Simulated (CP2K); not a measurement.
**IPEA1-xTB run of C2H4AlNO (SMILES N=C=C[O][AlH2])**

What is the energy change on altering one bond length of C2H4AlNO at IPEA1-xTB? 

The calculation is run with CP2K 2026.2.

2 further runs of the same task are left out: 2 set aside as unsound or not needed.

### 1 Starting point

The species is C2H4AlNO (9 atoms), meant as a singlet with charge 0. SMILES: `N=C=C[O][AlH2]`. Geometry: a GFN2-xTB relaxation, a rough one for these elements and not checked as a minimum. This is one conformer, not always the lowest.

Bond lengths: N1–C2 1.216 Å, C2–C3 1.303 Å, C3–O4 1.370 Å, O4–Al5 1.645 Å, N1–H6 1.015 Å, C3–H7 1.082 Å, Al5–H8 1.532 Å, Al5–H9 1.531 Å. Angles: N1–C2–C3 170.4°, C2–C3–O4 124.4°, C3–O4–Al5 178.2°, C2–N1–H6 120.7°, C2–C3–H7 119.6°, O4–C3–H7 116.0°, O4–Al5–H8 119.9°, O4–Al5–H9 118.5°, H8–Al5–H9 121.5°.

### 2 Energy and gradient at IPEA1-xTB

The input, gas.inp:

```
&FORCE_EVAL
    METHOD Quickstep
    &DFT
        &QS
            METHOD XTB
            EPS_DEFAULT 1.0E-10
            &XTB
                GFN_TYPE TBLITE
                &TBLITE
                    METHOD IPEA1
                &END TBLITE
                CHECK_ATOMIC_CHARGES F
            &END XTB
        &END QS
        &POISSON
            PERIODIC NONE
            POISSON_SOLVER ANALYTIC
        &END POISSON
        &SCF
            SCF_GUESS ATOMIC
            EPS_SCF 1.0E-07
            MAX_SCF 150
            ADDED_MOS 4
            &DIAGONALIZATION
                ALGORITHM STANDARD
            &END DIAGONALIZATION
            &MIXING
                METHOD DIRECT_P_MIXING
                ALPHA 0.4
            &END MIXING
            &SMEAR ON
                METHOD FERMI_DIRAC
                ELECTRONIC_TEMPERATURE [K] 300
            &END SMEAR
        &END SCF
        &PRINT
            &MOMENTS
                PERIODIC F
                REFERENCE COM
                MAX_MOMENT 1
            &END MOMENTS
            &MO ON
                ENERGIES T
                OCCUPATION_NUMBERS T
                NDIGITS 6
                &EACH
                    QS_SCF 0
                &END EACH
                ADD_LAST NUMERIC
            &END MO
            &HIRSHFELD OFF
            &END HIRSHFELD
        &END PRINT
    &END DFT
    &SUBSYS
        &CELL
            ABC 12.1 13.1 12.4
            PERIODIC NONE
        &END CELL
        &COORD
            N      0.912120     2.231910    -1.289260
            C      0.782810     1.060510    -0.989570
            C      0.812370    -0.160680    -0.534740
            O     -0.079140    -0.669520     0.372290
            Al    -1.158980    -1.233330     1.477160
            H      0.448580     2.611570    -2.108560
            H      1.573230    -0.845110    -0.887390
            H     -2.522090    -0.550850     1.631710
            H     -0.768900    -2.444510     2.328350
        &END COORD
        &TOPOLOGY
            &CENTER_COORDINATES
            &END CENTER_COORDINATES
        &END TOPOLOGY
    &END SUBSYS
    &PRINT
        &FORCES ON
        &END FORCES
    &END PRINT
&END FORCE_EVAL

&GLOBAL
    PROJECT gas
    RUN_TYPE ENERGY_FORCE
    PRINT_LEVEL MEDIUM
&END GLOBAL
```

Launch:

```bash
$ OMP_NUM_THREADS=1 cp2k.psmp -i gas.inp -o gas.out
```

Log:

```text
CP2K| version string:                                       CP2K version 2026.2
[...]
 GLOBAL| Method name                                                        CP2K
[...]
 GLOBAL| Run type                                                   ENERGY_FORCE
[...]
                             - Atoms:                                          9
[...]
                             - Spherical basis functions:                     37
[...]
 Number of electrons:                                                         26
[...]
  *** SCF run converged in    20 steps ***
[...]
  Fermi energy:                                                -0.28621513714416
[...]
 TB_DIPOLE| Moment [Debye]         -0.30748232      -0.42656001      -0.61206679
 TB_DIPOLE| Derivative [a.u.]       0.00000000       0.00000000       0.00000000
[...]
 ENERGY| Total FORCE_EVAL ( QS ) energy [hartree]            -16.856806406289451
 FORCES| Atomic forces [hartree/bohr]
 FORCES|   Atom     x               y               z               |f|
 FORCES|      1  2.21859124E-03  4.25812046E-03  2.90349775E-03   5.61106373E-03
 FORCES|      2  1.73879748E-05 -1.05871111E-02  2.74610598E-03   1.09374733E-02
 FORCES|      3  4.11695701E-03  4.24988586E-03 -7.17228633E-03   9.29798667E-03
 FORCES|      4  8.32117251E-04 -7.55066542E-04  3.21086374E-03   3.40179226E-03
 FORCES|      5 -1.78352900E-02 -8.95753126E-03  1.65815232E-02   2.59476752E-02
 FORCES|      6 -2.13724013E-03  5.33686242E-03 -6.03322655E-03   8.33364977E-03
 FORCES|      7  1.70498085E-03  1.88745876E-04 -8.66889554E-04   1.92199953E-03
 FORCES|      8  1.03371275E-02 -2.19404668E-03 -3.59902279E-03   1.11634677E-02
 FORCES|      9  7.45368383E-04  8.46014093E-03 -7.77056544E-03   1.15113529E-02
 FORCES| Sum    -1.56667214E-16 -2.91433544E-16 -8.58688121E-17
 FORCES| Total atomic force                                       3.41835603E-16
[...]
```

It took 0.93 s on 1 thread of Intel Xeon 6975P-C (Granite Rapids), shared host; peak memory 0.19 GiB.

### 3 The distorted shape

The input, run.inp:

```
&GLOBAL
    PROJECT_NAME run
    RUN_TYPE ENERGY_FORCE
    PRINT_LEVEL MEDIUM
&END

&FORCE_EVAL
    METHOD QS
    &DFT
        ! Quickstep
        &QS
            METHOD XTB
            EPS_DEFAULT 1.0E-10
            &XTB
                GFN_TYPE TBLITE
                &TBLITE
                    METHOD IPEA1
                &END
                CHECK_ATOMIC_CHARGES F
            &END
        &END
        ! isolated system
        &POISSON
            PERIODIC NONE
            POISSON_SOLVER ANALYTIC
        &END
        ! self-consistent field
        &SCF
            SCF_GUESS ATOMIC
            EPS_SCF 1.0E-07
            MAX_SCF 150
            ADDED_MOS 4
            &DIAGONALIZATION
                ALGORITHM STANDARD
            &END
            &MIXING
                METHOD DIRECT_P_MIXING
                ALPHA 0.4
            &END
            &SMEAR ON
                METHOD FERMI_DIRAC
                ELECTRONIC_TEMPERATURE [K] 300
            &END
        &END
        &PRINT
            &MOMENTS
                PERIODIC F
                REFERENCE COM
                MAX_MOMENT 1
            &END
            &MO ON
                ENERGIES T
                OCCUPATION_NUMBERS T
                NDIGITS 6
                &EACH
                    QS_SCF 0
                &END
                ADD_LAST NUMERIC
            &END
            &HIRSHFELD OFF
            &END
        &END
    &END
    ! atoms, cell and kinds
    &SUBSYS
        ! box in angstrom
        &CELL
            ABC 12.1 13.5 12.6
            PERIODIC NONE
        &END
        &COORD
            N      0.901774     2.659334    -1.448453
            C      0.772464     1.487934    -1.148763
            C      0.812370    -0.160680    -0.534740
            O     -0.079140    -0.669520     0.372290
            Al    -1.158980    -1.233330     1.477160
            H      0.438234     3.038994    -2.267753
            H      1.573230    -0.845110    -0.887390
            H     -2.522090    -0.550850     1.631710
            H     -0.768900    -2.444510     2.328350
        &END
        &TOPOLOGY
            &CENTER_COORDINATES
            &END
        &END
    &END
    ! extra output
    &PRINT
        &FORCES ON
        &END
    &END
&END
```

Launch:

```bash
$ OMP_NUM_THREADS=1 cp2k.psmp -i run.inp > run.out 2>&1
```

Log:

```text
CP2K| version string:                                       CP2K version 2026.2
[...]
 GLOBAL| Method name                                                        CP2K
[...]
 GLOBAL| Run type                                                   ENERGY_FORCE
[...]
                             - Atoms:                                          9
[...]
                             - Spherical basis functions:                     37
[...]
 Number of electrons:                                                         26
[...]
  *** SCF run converged in    21 steps ***
[...]
  Fermi energy:                                                -0.28645008509670
[...]
 TB_DIPOLE| Moment [Debye]         -0.23355481      -0.08983286      -0.76548375
 TB_DIPOLE| Derivative [a.u.]       0.00000000       0.00000000       0.00000000
[...]
 ENERGY| Total FORCE_EVAL ( QS ) energy [hartree]            -16.715516768316931
 FORCES| Atomic forces [hartree/bohr]
 FORCES|   Atom     x               y               z               |f|
 FORCES|      1  1.64071493E-03 -2.58206900E-02  1.39220108E-02   2.93806460E-02
 FORCES|      2 -1.62643953E-03 -1.81886675E-01  6.28060721E-02   1.92431834E-01
 FORCES|      3 -5.41062951E-03  1.54913085E-01 -4.77844388E-02   1.62205707E-01
 FORCES|      4  1.83420423E-02  2.47948040E-02 -1.98674180E-02   3.66868794E-02
 FORCES|      5 -1.99079964E-02 -8.48414961E-03  1.56293155E-02   2.66942807E-02
 FORCES|      6 -1.61713053E-03  8.10859597E-03 -6.25828633E-03   1.03696956E-02
 FORCES|      7 -3.23769858E-03  2.08901737E-02 -6.70524818E-03   2.21775202E-02
 FORCES|      8  1.03125813E-02 -1.68434765E-03 -2.98347218E-03   1.08668057E-02
 FORCES|      9  1.50455608E-03  9.16920328E-03 -8.75853491E-03   1.27690999E-02
 FORCES| Sum    -2.02745806E-16  3.12250226E-17 -5.20417043E-18
 FORCES| Total atomic force                                       2.05202211E-16
[...]
```

It took 1 s on 1 thread of Intel Xeon 6975P-C (Granite Rapids), shared host; peak memory 0.19 GiB.

### 4 Outcome

At IPEA1-xTB:

| quantity | value |
| --- | --- |
| first shape: total energy | -16.85681 Eh |
| first shape: dipole moment (from atomic charges alone) | 0.81 D |
| first shape: HOMO energy | -10.04 eV |
| first shape: LUMO energy | -6.89 eV |
| first shape: HOMO–LUMO gap | 3.15 eV |
| first shape: largest force on an atom | 1.334 eV/Å |
| distorted shape: total energy | -16.71552 Eh |
| distorted shape: dipole moment (from atomic charges alone) | 0.81 D |
| distorted shape: HOMO energy | -8.84 eV |
| distorted shape: LUMO energy | -6.90 eV |
| distorted shape: HOMO–LUMO gap | 1.94 eV |
| distorted shape: largest force on an atom | 9.895 eV/Å |
| energy change with the C2–C3 bond stretched from 1.303 to 1.760 Å | 3.845 eV |

What this shows: With the C2–C3 bond stretched from 1.303 to 1.760 Å the energy rises by 3.84 eV (89 kcal/mol). The first shape isn't relaxed at this level, so the change isn't measured from a minimum. The largest force (first shape) is 1.33 eV/Å: the shape isn't a stationary point for this species at this level. The dipole (first shape) comes from point charges on the atoms alone, without atomic dipoles, so it is partial. The dipole (distorted shape) comes from point charges on the atoms alone, without atomic dipoles, so it is partial.
